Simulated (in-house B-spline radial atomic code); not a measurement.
# Pd¹⁴⁺: excited configurations in jj coupling

Aim: the energies of several excited configurations of Pd¹⁴⁺ above a reference configuration, each from its own self-consistent run.

The numbers are computed with in-house B-spline radial atomic code version 1 (Dirac-Hartree-Fock, average of configuration, Fermi nucleus, basis-set limit), except any that are marked as measured or tabulated.

## Step 1: The system

| Quantity | Value |
| --- | --- |
| element | palladium (Z = 46) |
| charge | +14 |
| electrons | 32 |
| configuration | 1s2 2s2 2p6 3s2 3p6 3d10 4s2 4p-2 |
| Hamiltonian | Dirac-Coulomb |
| nucleus | Fermi, rms radius 4.532 fm |

In configurations, a minus sign after the shell means j = l − 1/2 and a plus sign j = l + 1/2; the count of electrons follows.

Input settings:

```ini
Z = 46
electrons = 32.0
configuration = 1s2 2s2 2p6 3s2 3p6 3d10 4s2 4p-2
hamiltonian = dirac
method = hf
spin_polarised = False
nucleus = fermi
rms_radius = 4.5318
mass_number = 106
atomic_mass = 105.903480287
speed_of_light = 137.035999084
```

This reference run was done before. Its total energy is -4975.917533 hartree, and its levels are (the highest eight at most):

```
orbital  occupation  energy (eV)  <r> (bohr)
  2p3/2           4     -3554.77      0.1221
  3s1/2           2     -1015.08      0.3741
  3p1/2           2      -905.80      0.3661
  3p3/2           4      -874.45      0.3772
  3d3/2           4      -683.43      0.3495
  3d5/2           6      -677.04      0.3527
  4s1/2           2      -377.91      0.8485
  4p1/2           2      -341.64      0.8758
```

## Step 2: Run with 1s2 2s2 2p6 3s2 3p-1 3p+4 3d10 4s2 4p-1 4p+1 8s1

The settings differ from step 1 so:

```diff
@@ -2,3 +2,3 @@
 electrons = 32.0
-configuration = 1s2 2s2 2p6 3s2 3p6 3d10 4s2 4p-2
+configuration = 1s2 2s2 2p6 3s2 3p-1 3p+4 3d10 4s2 4p-1 4p+1 8s1
 hamiltonian = dirac
```

From the run's result record (rounded, not every field):

```text
{
  "status": "converged",
  "iterations": 13,
  "energy [hartree]": {"total": -4945.04976747, "kinetic": 5168.02489679, "nuclear": -11546.403703, "coulomb": 1558.99759551, "exact_exchange": -125.668556762},
  "breit [hartree]": {"gaunt": 3.617088, "retardation": -0.3615358, "frequency_dependence": -0.02735302},
  "qed [hartree]": {"self_energy": 2.49394, "uehling": -0.3047147, "wichmann_kroll": 0.005419803},
  "recoil [hartree]": 0.01795464,
  "total_with_corrections [hartree]": -4939.60896921,
  "orbitals [hartree, bohr; first row names the columns]": [
    ["name", "occ", "eps", "<r>"],
    ["1s1/2", 2.0, -915.02512, 0.031839],
    ["2s1/2", 2.0, -148.90009, 0.1375],
    ["2p1/2", 2.0, -138.72328, 0.11722],
    ["2p3/2", 4.0, -132.92686, 0.12194],
    ["3s1/2", 2.0, -38.883538, 0.37163],
    ["3p1/2", 1.0, -33.474165, 0.34628],
    ["3p3/2", 4.0, -33.871316, 0.37352],
    ["3d3/2", 4.0, -26.764019, 0.34446],
    ["3d5/2", 6.0, -26.709319, 0.34755],
    ["4s1/2", 2.0, -14.86823, 0.82881],
    ["4p1/2", 1.0, -15.265047, 0.86666],
    ["4p3/2", 1.0, -13.313563, 0.86635],
    ["8s1/2", 1.0, -2.3627668, 4.7751]
  ],
  "sum_r [bohr^k]": {"-1": 251.0108, "1": 15.27333, "2": 31.25563},
  "energy_minus_base [hartree]": 30.8677655,
  "energy_minus_base_with_corrections [hartree]": 30.8250166
}
```

Run time: 1.5 s. Hardware: 1 thread, shared host.

energy_minus_base is the energy less that of the reference run.

Radial density 4πr²n(r) and radial functions P(r) = rR(r):

| r (bohr) | 4πr²n | 3p3/2 | 4p3/2 | 8s1/2 |
| --- | --- | --- | --- | --- |
| 0.00328 | 8.818 | 0.0123 | 0.0060 | 0.0345 |
| 0.00514 | 17.32 | 0.0285 | 0.0139 | 0.0480 |
| 0.00806 | 30.93 | 0.0646 | 0.0316 | 0.0628 |
| 0.0126 | 47.48 | 0.1404 | 0.0687 | 0.0739 |
| 0.0198 | 58.68 | 0.2895 | 0.1416 | 0.0706 |
| 0.0310 | 55.36 | 0.5387 | 0.2626 | 0.0367 |
| 0.0486 | 50.21 | 0.8553 | 0.4134 | -0.0361 |
| 0.0762 | 66.22 | 1.0147 | 0.4770 | -0.1129 |
| 0.119 | 69.49 | 0.5769 | 0.2299 | -0.0932 |
| 0.187 | 47.93 | -0.6535 | -0.3890 | 0.0804 |
| 0.293 | 55.51 | -1.7300 | -0.7195 | 0.1712 |
| 0.459 | 30.06 | -1.4396 | 0.0826 | -0.1053 |
| 0.720 | 9.500 | -0.4547 | 1.1928 | -0.1829 |
| 1.13 | 3.116 | -0.0406 | 0.9082 | 0.3018 |
| 1.77 | 0.1455 | -0.0007 | 0.1596 | -0.2672 |
| 2.77 | 0.06483 | 0.0000 | 0.0039 | 0.2545 |
| 4.34 | 0.08607 | 0.0000 | 0.0000 | -0.2934 |
| 6.81 | 0.09769 | 0.0000 | 0.0000 | -0.3125 |
| 10.7 | 1.099e-05 | 0.0000 | 0.0000 | -0.0033 |
| 16.7 | 5.561e-10 | 0.0000 | 0.0000 | 0.0000 |

On the record's full grid the radial density has clear maxima near r = 0.025, 0.095, 0.29, 3.5, 5.4 bohr.

X-ray form factor of the spherical density:

```
sinθ/λ (1/Å)  f (electrons)
           0         32.000
         0.1         30.641
         0.2         29.443
         0.3         27.587
         0.4         25.532
         0.6         21.262
         0.8         17.584
           1         14.587
         1.4         10.047
         1.8          7.310
         2.5          5.242
           4          3.045
           6          1.564
```

## Step 3: 1s2 2s2 2p6 3s2 3p6 3d-3 3d+6 4s2 4p+2 5f-1

The settings differ from step 2 so:

```diff
@@ -2,3 +2,3 @@
 electrons = 32.0
-configuration = 1s2 2s2 2p6 3s2 3p-1 3p+4 3d10 4s2 4p-1 4p+1 8s1
+configuration = 1s2 2s2 2p6 3s2 3p6 3d-3 3d+6 4s2 4p+2 5f-1
 hamiltonian = dirac
```

Main fields:

```text
{
  "status": "converged",
  "iterations": 9,
  "energy [hartree]": {"total": -4955.48971955, "kinetic": 5180.35336534, "nuclear": -11578.8593175, "coulomb": 1569.84663824, "exact_exchange": -126.830405662},
  "breit [hartree]": {"gaunt": 3.646248, "retardation": -0.3657848, "frequency_dependence": -0.02757335},
  "qed [hartree]": {"self_energy": 2.494228, "uehling": -0.304692, "wichmann_kroll": 0.005419627},
  "recoil [hartree]": 0.0179979,
  "total_with_corrections [hartree]": -4950.02387643,
  "orbitals [hartree, bohr; first row names the columns]": [
    ["name", "occ", "eps", "<r>"],
    ["1s1/2", 2.0, -914.4215, 0.031844],
    ["2s1/2", 2.0, -148.61403, 0.13753],
    ["2p1/2", 2.0, -138.41862, 0.11702],
    ["2p3/2", 4.0, -132.63034, 0.12198],
    ["3s1/2", 2.0, -38.697543, 0.37118],
    ["3p1/2", 2.0, -34.49822, 0.36401],
    ["3p3/2", 4.0, -33.584867, 0.37308],
    ["3d3/2", 3.0, -26.608024, 0.34395],
    ["3d5/2", 6.0, -26.419828, 0.34692],
    ["4s1/2", 2.0, -14.545225, 0.83035],
    ["4p3/2", 2.0, -12.971936, 0.86856],
    ["5f5/2", 1.0, -4.9354855, 1.8625]
  ],
  "sum_r [bohr^k]": {"-1": 251.7163, "1": 12.3971, "2": 9.904958},
  "energy_minus_base [hartree]": 20.4278134,
  "energy_minus_base_with_corrections [hartree]": 20.4101094
}
```

It took 0.99 s on 1 thread, shared host.

## Step 4: Run with 1s2 2s2 2p6 3s2 3p6 3d10 4s2 4p-1 7s1

The settings differ from step 3 so:

```diff
@@ -2,3 +2,3 @@
 electrons = 32.0
-configuration = 1s2 2s2 2p6 3s2 3p6 3d-3 3d+6 4s2 4p+2 5f-1
+configuration = 1s2 2s2 2p6 3s2 3p6 3d10 4s2 4p-1 7s1
 hamiltonian = dirac
```

Main fields:

```text
{
  "status": "converged",
  "iterations": 9,
  "energy [hartree]": {"total": -4966.59150848, "kinetic": 5191.94080278, "nuclear": -11622.0063651, "coulomb": 1593.38324202, "exact_exchange": -129.909188129},
  "breit [hartree]": {"gaunt": 3.657646, "retardation": -0.365596, "frequency_dependence": -0.02697189},
  "qed [hartree]": {"self_energy": 2.492109, "uehling": -0.304633, "wichmann_kroll": 0.005418558},
  "recoil [hartree]": 0.01796718,
  "total_with_corrections [hartree]": -4961.11556812,
  "orbitals [hartree, bohr; first row names the columns]": [
    ["name", "occ", "eps", "<r>"],
    ["1s1/2", 2.0, -913.44162, 0.031843],
    ["2s1/2", 2.0, -147.59144, 0.1376],
    ["2p1/2", 2.0, -137.48107, 0.11711],
    ["2p3/2", 4.0, -131.55953, 0.12205],
    ["3s1/2", 2.0, -38.138179, 0.37366],
    ["3p1/2", 2.0, -34.091351, 0.36636],
    ["3p3/2", 4.0, -32.972475, 0.37659],
    ["3d3/2", 4.0, -25.951809, 0.34864],
    ["3d5/2", 6.0, -25.726531, 0.35182],
    ["4s1/2", 2.0, -14.448716, 0.83988],
    ["4p1/2", 1.0, -13.221761, 0.86371],
    ["7s1/2", 1.0, -3.2164675, 3.513]
  ],
  "sum_r [bohr^k]": {"-1": 252.6543, "1": 13.60962, "2": 19.05153},
  "energy_minus_base [hartree]": 9.32602448,
  "energy_minus_base_with_corrections [hartree]": 9.31841769
}
```

It took 0.99 s on 1 thread, shared host.

## Step 5: Configuration 1s2 2s2 2p6 3s2 3p-2 3p+3 3d10 4s2 4p-1 4p+1 7g+1

The settings differ from step 4 so:

```diff
@@ -2,3 +2,3 @@
 electrons = 32.0
-configuration = 1s2 2s2 2p6 3s2 3p6 3d10 4s2 4p-1 7s1
+configuration = 1s2 2s2 2p6 3s2 3p-2 3p+3 3d10 4s2 4p-1 4p+1 7g+1
 hamiltonian = dirac
```

Main fields:

```text
{
  "status": "converged",
  "iterations": 9,
  "energy [hartree]": {"total": -4946.05962594, "kinetic": 5171.28195049, "nuclear": -11552.8424318, "coulomb": 1561.32695984, "exact_exchange": -125.826104499},
  "breit [hartree]": {"gaunt": 3.632357, "retardation": -0.3615023, "frequency_dependence": -0.02629131},
  "qed [hartree]": {"self_energy": 2.491512, "uehling": -0.3047364, "wichmann_kroll": 0.005420303},
  "recoil [hartree]": 0.0179386,
  "total_with_corrections [hartree]": -4940.60492797,
  "orbitals [hartree, bohr; first row names the columns]": [
    ["name", "occ", "eps", "<r>"],
    ["1s1/2", 2.0, -914.90118, 0.03184],
    ["2s1/2", 2.0, -148.81496, 0.13751],
    ["2p1/2", 2.0, -138.76022, 0.11703],
    ["2p3/2", 4.0, -132.78124, 0.12211],
    ["3s1/2", 2.0, -38.821218, 0.37167],
    ["3p1/2", 2.0, -34.928664, 0.3637],
    ["3p3/2", 3.0, -33.850625, 0.3731],
    ["3d3/2", 4.0, -26.853613, 0.34458],
    ["3d5/2", 6.0, -26.546566, 0.34767],
    ["4s1/2", 2.0, -14.817695, 0.82924],
    ["4p1/2", 1.0, -13.526705, 0.85074],
    ["4p3/2", 1.0, -13.245995, 0.86839],
    ["7g9/2", 1.0, -2.3275172, 4.1515]
  ],
  "sum_r [bohr^k]": {"-1": 251.1508, "1": 14.6447, "2": 25.42119},
  "energy_minus_base [hartree]": 29.857907,
  "energy_minus_base_with_corrections [hartree]": 29.8290578
}
```

It took 1.2 s on 1 thread, shared host.

## Step 6: Run with 1s2 2s2 2p6 3s2 3p6 3d10 4s1 4p-2 8f+1

The settings differ from step 5 so:

```diff
@@ -2,3 +2,3 @@
 electrons = 32.0
-configuration = 1s2 2s2 2p6 3s2 3p-2 3p+3 3d10 4s2 4p-1 4p+1 7g+1
+configuration = 1s2 2s2 2p6 3s2 3p6 3d10 4s1 4p-2 8f+1
 hamiltonian = dirac
```

Main fields:

```text
{
  "status": "converged",
  "iterations": 9,
  "energy [hartree]": {"total": -4963.89556525, "kinetic": 5189.02772151, "nuclear": -11612.1572692, "coulomb": 1589.04360452, "exact_exchange": -129.809622064},
  "breit [hartree]": {"gaunt": 3.66142, "retardation": -0.3663838, "frequency_dependence": -0.02699989},
  "qed [hartree]": {"self_energy": 2.485499, "uehling": -0.3039034, "wichmann_kroll": 0.005405757},
  "recoil [hartree]": 0.01792088,
  "total_with_corrections [hartree]": -4958.42260651,
  "orbitals [hartree, bohr; first row names the columns]": [
    ["name", "occ", "eps", "<r>"],
    ["1s1/2", 2.0, -913.57394, 0.031843],
    ["2s1/2", 2.0, -147.71645, 0.13762],
    ["2p1/2", 2.0, -137.64006, 0.11709],
    ["2p3/2", 4.0, -131.69521, 0.12205],
    ["3s1/2", 2.0, -38.248107, 0.37433],
    ["3p1/2", 2.0, -34.260684, 0.36552],
    ["3p3/2", 4.0, -33.104631, 0.37655],
    ["3d3/2", 4.0, -26.100135, 0.34861],
    ["3d5/2", 6.0, -25.865257, 0.35173],
    ["4s1/2", 1.0, -14.69218, 0.83818],
    ["4p1/2", 2.0, -13.223568, 0.86527],
    ["8f7/2", 1.0, -1.852363, 5.6635]
  ],
  "sum_r [bohr^k]": {"-1": 252.4402, "1": 15.78431, "2": 41.56615},
  "energy_minus_base [hartree]": 12.0219677,
  "energy_minus_base_with_corrections [hartree]": 12.0113793
}
```

It took 1.1 s on 1 thread, shared host.

## Step 7: Run with 1s2 2s2 2p6 3s2 3p6 3d10 4s2 4p+2

The settings differ from step 6 so:

```diff
@@ -2,3 +2,3 @@
 electrons = 32.0
-configuration = 1s2 2s2 2p6 3s2 3p6 3d10 4s1 4p-2 8f+1
+configuration = 1s2 2s2 2p6 3s2 3p6 3d10 4s2 4p+2
 hamiltonian = dirac
```

Main fields:

```text
{
  "status": "converged",
  "iterations": 9,
  "energy [hartree]": {"total": -4975.48246323, "kinetic": 5200.27953058, "nuclear": -11664.2186151, "coulomb": 1619.17627529, "exact_exchange": -130.719654023},
  "breit [hartree]": {"gaunt": 3.660701, "retardation": -0.3669815, "frequency_dependence": -0.02742654},
  "qed [hartree]": {"self_energy": 2.491851, "uehling": -0.3044865, "wichmann_kroll": 0.005415975},
  "recoil [hartree]": 0.01798379,
  "total_with_corrections [hartree]": -4970.00540616,
  "orbitals [hartree, bohr; first row names the columns]": [
    ["name", "occ", "eps", "<r>"],
    ["1s1/2", 2.0, -912.51814, 0.031843],
    ["2s1/2", 2.0, -146.71651, 0.13762],
    ["2p1/2", 2.0, -136.57093, 0.11716],
    ["2p3/2", 4.0, -130.69794, 0.12205],
    ["3s1/2", 2.0, -37.339367, 0.37404],
    ["3p1/2", 2.0, -33.247885, 0.36714],
    ["3p3/2", 4.0, -32.206227, 0.37685],
    ["3d3/2", 4.0, -25.130621, 0.34935],
    ["3d5/2", 6.0, -24.927831, 0.35267],
    ["4s1/2", 2.0, -13.903473, 0.84836],
    ["4p3/2", 2.0, -12.363545, 0.89097]
  ],
  "sum_r [bohr^k]": {"-1": 253.572, "1": 11.04326, "2": 6.304481},
  "energy_minus_base [hartree]": 0.435069728,
  "energy_minus_base_with_corrections [hartree]": 0.428579645
}
```

It took 0.69 s on 1 thread, shared host.

## Step 8: Run with 1s2 2s2 2p6 3s2 3p6 3d10 4s2 4p-1 4p+1

The settings differ from step 7 so:

```diff
@@ -2,3 +2,3 @@
 electrons = 32.0
-configuration = 1s2 2s2 2p6 3s2 3p6 3d10 4s2 4p+2
+configuration = 1s2 2s2 2p6 3s2 3p6 3d10 4s2 4p-1 4p+1
 hamiltonian = dirac
```

Main fields:

```text
{
  "status": "converged",
  "iterations": 9,
  "energy [hartree]": {"total": -4975.7361403, "kinetic": 5201.03841583, "nuclear": -11665.7925725, "coulomb": 1619.42582953, "exact_exchange": -130.407813186},
  "breit [hartree]": {"gaunt": 3.664103, "retardation": -0.3669717, "frequency_dependence": -0.02718532},
  "qed [hartree]": {"self_energy": 2.491398, "uehling": -0.3045013, "wichmann_kroll": 0.005416262},
  "recoil [hartree]": 0.01797939,
  "total_with_corrections [hartree]": -4970.25590207,
  "orbitals [hartree, bohr; first row names the columns]": [
    ["name", "occ", "eps", "<r>"],
    ["1s1/2", 2.0, -912.48863, 0.031843],
    ["2s1/2", 2.0, -146.69561, 0.13762],
    ["2p1/2", 2.0, -136.57268, 0.11714],
    ["2p3/2", 4.0, -130.66546, 0.12206],
    ["3s1/2", 2.0, -37.32057, 0.37408],
    ["3p1/2", 2.0, -33.266663, 0.36688],
    ["3p3/2", 4.0, -32.169864, 0.37703],
    ["3d3/2", 4.0, -25.122059, 0.34945],
    ["3d5/2", 6.0, -24.903232, 0.35268],
    ["4s1/2", 2.0, -13.895181, 0.84842],
    ["4p1/2", 1.0, -12.617792, 0.87434],
    ["4p3/2", 1.0, -12.372729, 0.89103]
  ],
  "sum_r [bohr^k]": {"-1": 253.6062, "1": 11.02755, "2": 6.272948},
  "energy_minus_base [hartree]": 0.181392662,
  "energy_minus_base_with_corrections [hartree]": 0.178083739
}
```

Wall time 0.73 s (1 thread, shared host).

## Step 9: The excitation energies

| net move | configuration | energy above the reference (eV) | with Breit, QED, recoil (eV) | largest <r> (bohr) |
| --- | --- | --- | --- | --- |
| 4p1/2 → 4p3/2 | 1s2 2s2 2p6 3s2 3p6 3d10 4s2 4p-1 4p+1 | 4.936 | 4.846 | 0.891 |
| 2×4p1/2 → 2×4p3/2 | 1s2 2s2 2p6 3s2 3p6 3d10 4s2 4p+2 | 11.839 | 11.662 | 0.891 |
| 4p1/2 → 7s | 1s2 2s2 2p6 3s2 3p6 3d10 4s2 4p-1 7s1 | 253.77 | 253.57 | 3.51 |
| 4s → 8f7/2 | 1s2 2s2 2p6 3s2 3p6 3d10 4s1 4p-2 8f+1 | 327.13 | 326.85 | 5.66 |
| 3d3/2, 2×4p1/2 → 2×4p3/2, 5f5/2 | 1s2 2s2 2p6 3s2 3p6 3d-3 3d+6 4s2 4p+2 5f-1 | 555.87 | 555.39 | 1.86 |
| 3p3/2, 4p1/2 → 4p3/2, 7g9/2 | 1s2 2s2 2p6 3s2 3p-2 3p+3 3d10 4s2 4p-1 4p+1 7g+1 | 812.48 | 811.69 | 4.15 |
| 3p1/2, 4p1/2 → 4p3/2, 8s | 1s2 2s2 2p6 3s2 3p-1 3p+4 3d10 4s2 4p-1 4p+1 8s1 | 839.95 | 838.79 | 4.78 |

**Reading.** At the bottom stands 4p1/2 → 4p3/2 (4.936 eV), at the top 3p1/2, 4p1/2 → 4p3/2, 8s (839.95 eV). Koopmans' estimate of the ionisation threshold is 341.64 eV; 3 configurations exceed it by over 2 % and could autoionise. Two partly filled shells share a symmetry and can mix in the average, which may lower the energy, for: 3p3/2, 4p1/2 → 4p3/2, 7g9/2; 3p1/2, 4p1/2 → 4p3/2, 8s. These are averages over configurations, without correlation, not spectroscopic levels.
